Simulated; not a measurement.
# Li4Mo: the cost of one run

Program: an electronic-structure code. Level of theory: DFT PBE, scalar-relativistic, plane waves, PAW. These are calculated values, not measurements.

1 further run of the same task is left out (it didn't finish).

### Step 1. Starting point

The structure is cubic, space group I-43m (No. 217). The conventional cell has a = 5.452 Å, b = 5.452 Å, c = 5.452 Å, α = 90.00°, β = 90.00°, γ = 90.00°. Li (site symmetry 3m) is surrounded by 1 Mo at 1.62 Å. Mo (site symmetry -43m) is surrounded by 4 Li at 1.62 Å.

Coordinates:

```cif
data_structure
_symmetry_space_group_name_H-M 'P 1'
_symmetry_Int_Tables_number 1
_cell_length_a 4.7217
_cell_length_b 4.7217
_cell_length_c 4.7217
_cell_angle_alpha 109.471
_cell_angle_beta 109.471
_cell_angle_gamma 109.471
_cell_volume 81.04
loop_
_atom_site_label
_atom_site_type_symbol
_atom_site_fract_x
_atom_site_fract_y
_atom_site_fract_z
_atom_site_occupancy
Li1 Li 0.34400 0.34400 0.34400 1
Li2 Li 0.65600 0.00000 0.00000 1
Li3 Li 0.00000 0.00000 0.65600 1
Li4 Li 0.00000 0.65600 0.00000 1
Mo1 Mo 0.00000 0.00000 0.00000 1
```

Recipe of the guess: species swapped into a database cell of SiF4 (I-43m, No. 217), with Mo on the Si sites and Li on the F sites. Lengths come from tabulated atomic sizes and are only a guess.

### Step 2. A first look at the guess

input.yaml reads:

```yaml
crystal:
  lattice:
    - [-2.72609105, 2.72609105, 2.72609105]
    - [2.72609105, -2.72609105, 2.72609105]
    - [2.72609105, 2.72609105, -2.72609105]
  atoms:
    - { symbol: Li, position: [0.34400001, 0.34400001, 0.34400001] }
    - { symbol: Li, position: [0.65599999, 0.0, 0.0] }
    - { symbol: Li, position: [0.0, 0.0, 0.65599999] }
    - { symbol: Li, position: [0.0, 0.65599999, 0.0] }
    - { symbol: Mo, position: [0.0, 0.0, 0.0] }
basis:
  ecutwfc: 420
kpoints:
  mp_grid: { grid: [4, 4, 4] }
hamiltonian:
  xc: pbe
scf:
  occupations: { method: gaussian, width: 0.1 }
  lower_state_search: "off"
output:
  forces: true
  stress: true
  eigenvalues: true
```

Launch:

```
$ dft run input.yaml --threads 1 --pin off --max-ram 2560MiB --backend cpu --events-out ev --progress --plain --runs-dir out
```

**Question.** How long does this run take on 1 thread of Arm Neoverse V1, shared host, and how much memory does it need?

About 1.5 s, with a peak of 0.3 GiB.
